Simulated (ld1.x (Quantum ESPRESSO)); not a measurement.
# W: generating and testing a PAW potential, part 2 of 2

Do these settings give a usable potential? It is generated, then checked for transferability, scattering, ghosts and hardness.

ld1.x (Quantum ESPRESSO) 7.5; PBE, scalar-relativistic. Step numbers count through all parts.

## (3) Testing the new file in other configurations

Contents of W.test.in:

```
 &input
   title='W', zed=74., rel=1, dft='PBE', iswitch=2,
   config='[Xe] 4f14 5d4 6s2 6p0'
 /
 &test
   file_pseudo='W.UPF', nconf=8,
   configts(1)='4f14 5s2 5p6 5d4 6s2 6p0',
   configts(2)='4f14 5s2 5p6 5d4 6s1 6p0',
   configts(3)='4f14 5s2 5p6 5d4 6s0 6p0',
   configts(4)='4f14 5s2 5p6 5d3 6s0 6p0',
   configts(5)='4f14 5s2 5p6 5d4 6s0 6p1',
   configts(6)='4f14 5s2 5p6 5d4 6s1.5 6p0',
   configts(7)='4f14 5s2 5p6 5d5 6s1 6p0',
   configts(8)='4f14 5s2 5p6 5d2 6s0 6p0'
 /
```

Command:

```bash
$ ld1.x < W.test.in > W.test.out
```

W.test.out, the pseudopotential blocks:

```text
     ---------------------- Testing the pseudopotential ----------------------

     W
     scalar relativistic calculation

     atomic number is 74.00   valence charge is 28.00
     dft =SLA  PW   PBX  PBC   lsd =0 sic =0 latt =0  beta=0.20 tr2=1.0E-14
     mesh =1273 r(mesh) =  99.08072 xmin = -7.00 dx = 0.01250

     n l     nl             e AE (Ry)        e PS (Ry)    De AE-PS (Ry)
     4 3     4F   1(14.00)       -2.44067       -2.44071        0.00004
     1 0     5S   1( 2.00)       -5.81173       -5.81170       -0.00003
     2 1     5P   1( 6.00)       -3.17526       -3.17523       -0.00003
     3 2     5D   1( 4.00)       -0.32927       -0.32927       -0.00001
     2 0     6S   1( 2.00)       -0.41988       -0.41987       -0.00000
     3 1     6P   1( 0.00)       -0.10005       -0.10005       -0.00000

     eps = 8.1E-15  iter =  8

     Etot =  -32285.036163 Ry,  -16142.518081 Ha, -439260.294495 eV
     Etotps = -1308.972020 Ry,    -654.486010 Ha,  -17809.471617 eV

     Ekin =    1281.491736 Ry,     640.745868 Ha,   17435.583294 eV
     Encl =   -2642.115541 Ry,   -1321.057770 Ha,  -35947.813241 eV
     Ehrt =     697.027262 Ry,     348.513631 Ha,    9483.539027 eV
     Ecxc =    -645.375478 Ry,    -322.687739 Ha,   -8780.780697 eV
     (Ecc =     -75.485679 Ry,     -37.742840 Ha,   -1027.034988 eV)

     ---------------------- End of pseudopotential test ----------------------

     ---------------------- Testing the pseudopotential ----------------------

     W
     [...]
     n l     nl             e AE (Ry)        e PS (Ry)    De AE-PS (Ry)
     4 3     4F   1(14.00)       -2.99068       -2.98988       -0.00081
     1 0     5S   1( 2.00)       -6.36222       -6.36124       -0.00098
     2 1     5P   1( 6.00)       -3.72754       -3.72680       -0.00074
     3 2     5D   1( 4.00)       -0.86192       -0.86181       -0.00011
     2 0     6S   1( 1.00)       -0.89530       -0.89534        0.00005
     3 1     6P   1( 0.00)       -0.50053       -0.49976       -0.00077

     eps = 6.4E-15  iter = 18

     Etot =  -32284.383265 Ry,  -16142.191633 Ha, -439251.411371 eV
     Etotps = -1308.318866 Ry,    -654.159433 Ha,  -17800.584999 eV
     dEtot_ae =       0.652898 Ry
     dEtot_ps =       0.653154 Ry,   Delta E=      -0.000257 Ry

     [...]
     ---------------------- End of pseudopotential test ----------------------

     ---------------------- Testing the pseudopotential ----------------------

     W
     [...]
     n l     nl             e AE (Ry)        e PS (Ry)    De AE-PS (Ry)
     4 3     4F   1(14.00)       -3.62288       -3.62139       -0.00149
     1 0     5S   1( 2.00)       -6.99354       -6.99221       -0.00133
     2 1     5P   1( 6.00)       -4.35840       -4.35738       -0.00102
     3 2     5D   1( 4.00)       -1.46122       -1.46092       -0.00031
     2 0     6S   1( 0.00)       -1.41739       -1.41726       -0.00013
     3 1     6P   1( 0.00)       -0.95514       -0.94951       -0.00563  !

     eps = 8.1E-15  iter = 16

     Etot =  -32283.230847 Ry,  -16141.615423 Ha, -439235.731921 eV
     Etotps = -1307.166065 Ry,    -653.583032 Ha,  -17784.900340 eV
     dEtot_ae =       1.805316 Ry
     dEtot_ps =       1.805956 Ry,   Delta E=      -0.000640 Ry

     [...]
     ---------------------- End of pseudopotential test ----------------------

     ---------------------- Testing the pseudopotential ----------------------

     W
     [...]
     n l     nl             e AE (Ry)        e PS (Ry)    De AE-PS (Ry)
     4 3     4F   1(14.00)       -4.57592       -4.59048        0.01456  !
     1 0     5S   1( 2.00)       -7.93503       -7.94488        0.00985  !
     2 1     5P   1( 6.00)       -5.27905       -5.28651        0.00746  !
     3 2     5D   1( 3.00)       -2.28639       -2.28971        0.00332
     2 0     6S   1( 0.00)       -2.08186       -2.08155       -0.00031
     3 1     6P   1( 0.00)       -1.53018       -1.49264       -0.03753  !

     eps = 2.8E-16  iter = 17

     Etot =  -32281.365306 Ry,  -16140.682653 Ha, -439210.349951 eV
     Etotps = -1305.299064 Ry,    -652.649532 Ha,  -17759.498502 eV
     dEtot_ae =       3.670856 Ry
     dEtot_ps =       3.672956 Ry,   Delta E=      -0.002100 Ry

     [...]
     ---------------------- End of pseudopotential test ----------------------

     ---------------------- Testing the pseudopotential ----------------------

     W
     [...]
     n l     nl             e AE (Ry)        e PS (Ry)    De AE-PS (Ry)
     4 3     4F   1(14.00)       -3.10031       -3.11305        0.01275  !
     1 0     5S   1( 2.00)       -6.47204       -6.48064        0.00860  !
     2 1     5P   1( 6.00)       -3.83659       -3.84457        0.00798  !
     3 2     5D   1( 4.00)       -0.95514       -0.96124        0.00611  !
     2 0     6S   1( 0.00)       -0.96177       -0.96497        0.00319
     3 1     6P   1( 1.00)       -0.55469       -0.55517        0.00048

     eps = 8.4E-15  iter = 15

     Etot =  -32283.982473 Ry,  -16141.991236 Ha, -439245.958312 eV
     Etotps = -1307.916332 Ry,    -653.958166 Ha,  -17795.108242 eV
     dEtot_ae =       1.053690 Ry
     dEtot_ps =       1.055689 Ry,   Delta E=      -0.001999 Ry

     [...]
     ---------------------- End of pseudopotential test ----------------------

     ---------------------- Testing the pseudopotential ----------------------

     W
     [...]
     n l     nl             e AE (Ry)        e PS (Ry)    De AE-PS (Ry)
     4 3     4F   1(14.00)       -2.70434       -2.70387       -0.00046
     1 0     5S   1( 2.00)       -6.07578       -6.07521       -0.00057
     2 1     5P   1( 6.00)       -3.44042       -3.43999       -0.00043
     3 2     5D   1( 4.00)       -0.58620       -0.58614       -0.00006
     2 0     6S   1( 1.50)       -0.65091       -0.65095        0.00003
     3 1     6P   1( 0.00)       -0.29183       -0.29171       -0.00013

     eps = 4.1E-15  iter = 17

     Etot =  -32284.769172 Ry,  -16142.384586 Ha, -439256.661901 eV
     Etotps = -1308.704932 Ry,    -654.352466 Ha,  -17805.837688 eV
     dEtot_ae =       0.266991 Ry
     dEtot_ps =       0.267089 Ry,   Delta E=      -0.000098 Ry

     [...]
     ---------------------- End of pseudopotential test ----------------------

     ---------------------- Testing the pseudopotential ----------------------

     W
     [...]
     n l     nl             e AE (Ry)        e PS (Ry)    De AE-PS (Ry)
     4 3     4F   1(14.00)       -2.29606       -2.28938       -0.00668  !
     1 0     5S   1( 2.00)       -5.66960       -5.66550       -0.00410
     2 1     5P   1( 6.00)       -3.04333       -3.04038       -0.00295
     3 2     5D   1( 5.00)       -0.24382       -0.24345       -0.00036
     2 0     6S   1( 1.00)       -0.37816       -0.37848        0.00032
     3 1     6P   1( 0.00)       -0.08390       -0.08379       -0.00011

     eps = 6.6E-15  iter = 15

     Etot =  -32284.923063 Ry,  -16142.461532 Ha, -439258.755698 eV
     Etotps = -1308.858215 Ry,    -654.429108 Ha,  -17807.923217 eV
     dEtot_ae =       0.113099 Ry
     dEtot_ps =       0.113805 Ry,   Delta E=      -0.000706 Ry

     [...]
     ---------------------- End of pseudopotential test ----------------------

     ---------------------- Testing the pseudopotential ----------------------

     W
     [...]
     n l     nl             e AE (Ry)        e PS (Ry)    De AE-PS (Ry)
     4 3     4F   1(14.00)       -5.63867       -5.67983        0.04116  !
     1 0     5S   1( 2.00)       -8.97695       -9.00557        0.02861  !
     2 1     5P   1( 6.00)       -6.29280       -6.31423        0.02143  !
     3 2     5D   1( 2.00)       -3.19760       -3.20917        0.01157  !
     2 0     6S   1( 0.00)       -2.80919       -2.80873       -0.00045
     3 1     6P   1( 0.00)       -2.17107       -2.06068       -0.11039  !

     eps = 6.7E-15  iter = 15

     Etot =  -32278.630320 Ry,  -16139.315160 Ha, -439173.138561 eV
     Etotps = -1302.556466 Ry,    -651.278233 Ha,  -17722.183557 eV
     dEtot_ae =       6.405843 Ry
     dEtot_ps =       6.415554 Ry,   Delta E=      -0.009711 Ry

     [...]
     ---------------------- End of pseudopotential test ----------------------
```

Energies count from the reference configuration 4f14 5s2 5p6 5d4 6s2 6p0; the error is all-electron less pseudo.

```tsv
valence configuration	charge	ΔE all-electron (eV)	error AE − PS (meV)
4f14 5s2 5p6 5d4 6s1 6p0	+1	8.883	-3.5
4f14 5s2 5p6 5d4 6s0 6p0	+2	24.563	-8.7
4f14 5s2 5p6 5d3 6s0 6p0	+3	49.945	-29
4f14 5s2 5p6 5d4 6s0 6p1	+1	14.336	-27
4f14 5s2 5p6 5d4 6s1.5 6p0	+0.5	3.633	-1.3
4f14 5s2 5p6 5d5 6s1 6p0	0	1.539	-9.6
4f14 5s2 5p6 5d2 6s0 6p0	+4	87.156	-132
```

## (4) Scattering by logarithmic derivatives

Taken from the files of the generation run. The phase is arctan(r·u′/u) with u = r·R, unwrapped, with energies in Ry. A pole is an energy at which the radial function vanishes at the test radius. The pseudo phase is shifted by a multiple of π to meet the all-electron one at the reference energy. Levels narrower than the energy grid can be missing from the poles. Left out: s, p, where the overlap operator is not positive , so their phases aren't trusted. The last column is the largest difference on the grid between −1 and +1 Ry.

| channel | radius (bohr) | reference (Ry) | poles AE | poles PS | window around the reference with phases within 0.05 rad (Ry) | largest difference near zero (rad) |
| --- | --- | --- | --- | --- | --- | --- |
| d | 2.29 | -0.33 | 0.82 | 0.82 | the whole range | 0.000 |
| f | 2.29 | -2.44 | -2.41 | -2.41 | the whole range | 0.001 |

Phases (rad) along the scan:

```tsv
E (Ry)	f AE	f PS	d AE	d PS
-8.00	1.425	1.425	1.412	1.412
-7.52	1.421	1.421	1.407	1.407
-7.04	1.417	1.417	1.401	1.401
-6.56	1.412	1.412	1.394	1.394
-6.08	1.407	1.407	1.387	1.387
-5.60	1.401	1.401	1.378	1.378
-5.12	1.394	1.394	1.368	1.368
-4.64	1.387	1.387	1.356	1.356
-4.16	1.378	1.378	1.341	1.341
-3.68	1.368	1.368	1.323	1.323
-3.20	1.355	1.355	1.300	1.300
-2.72	1.329	1.329	1.268	1.268
-2.24	-1.779	-1.779	1.221	1.221
-1.76	-1.815	-1.815	1.142	1.142
-1.28	-1.840	-1.840	0.979	0.979
-0.80	-1.869	-1.869	0.475	0.475
-0.32	-1.907	-1.907	-0.815	-0.815
0.16	-1.959	-1.959	-1.353	-1.353
0.64	-2.038	-2.039	-1.530	-1.530
1.12	-2.174	-2.175	-1.623	-1.623
1.60	-2.443	-2.447	-1.689	-1.689
2.08	-3.039	-3.049	-1.748	-1.748
2.56	-3.831	-3.841	-1.811	-1.811
3.04	-4.262	-4.268	-1.891	-1.891
3.52	-4.462	-4.466	-2.011	-2.012
4.00	-4.572	-4.576	-2.225	-2.228
4.48	-4.644	-4.647	-2.682	-2.695
4.96	-4.697	-4.700	-3.475	-3.501
```

## (5) Plane-wave convergence, by spherical Bessel functions

A separate test, outside the generator: the pseudo-atom's Hamiltonian at the reference potential is diagonalised in spherical Bessel functions j_l(qr) that vanish at 20 bohr, with q² up to the cutoff.

No cutoffs are read. The overlap operator is not positive in s, p (lowest eigenvalue -0.604), so the test is not defined there. The ghost test is not conclusive.

## (6) Results

The summary covers parts 1 to 2.

| quantity | value |
| --- | --- |
| cutoffs | not determined |
| bound ghosts | not determined |
| largest test error (AE − PS) | -132 meV, for 4f14 5s2 5p6 5d2 6s0 6p0 |
| largest phase difference near zero energy, channels read | 0.001 rad |
| lowest eigenvalue of the overlap (Bessel basis) | -0.604 (p) |
| density cutoff estimated by the generator | 755 Ry |

What this shows: The overlap operator is not positive definite in s, p, so a plane-wave run would break down once the basis is large enough. By total energies transferability is fair for so large an energy: the largest error is 132 meV on 87.2 eV, for 4f14 5s2 5p6 5d2 6s0 6p0. That test lies far up in energy; among those under 40 eV, nearer to bonding, the largest error is 27 meV. No cutoffs are read. Ghosts could not be judged. Near zero energy the phases of the channels with partial waves that could be evaluated agree within 0.001 rad. These are tests on the free atom; a crystal test is still owed.

The calculation behind this took 2.9 s on one thread of Arm Neoverse V1. The machine was shared with other jobs.
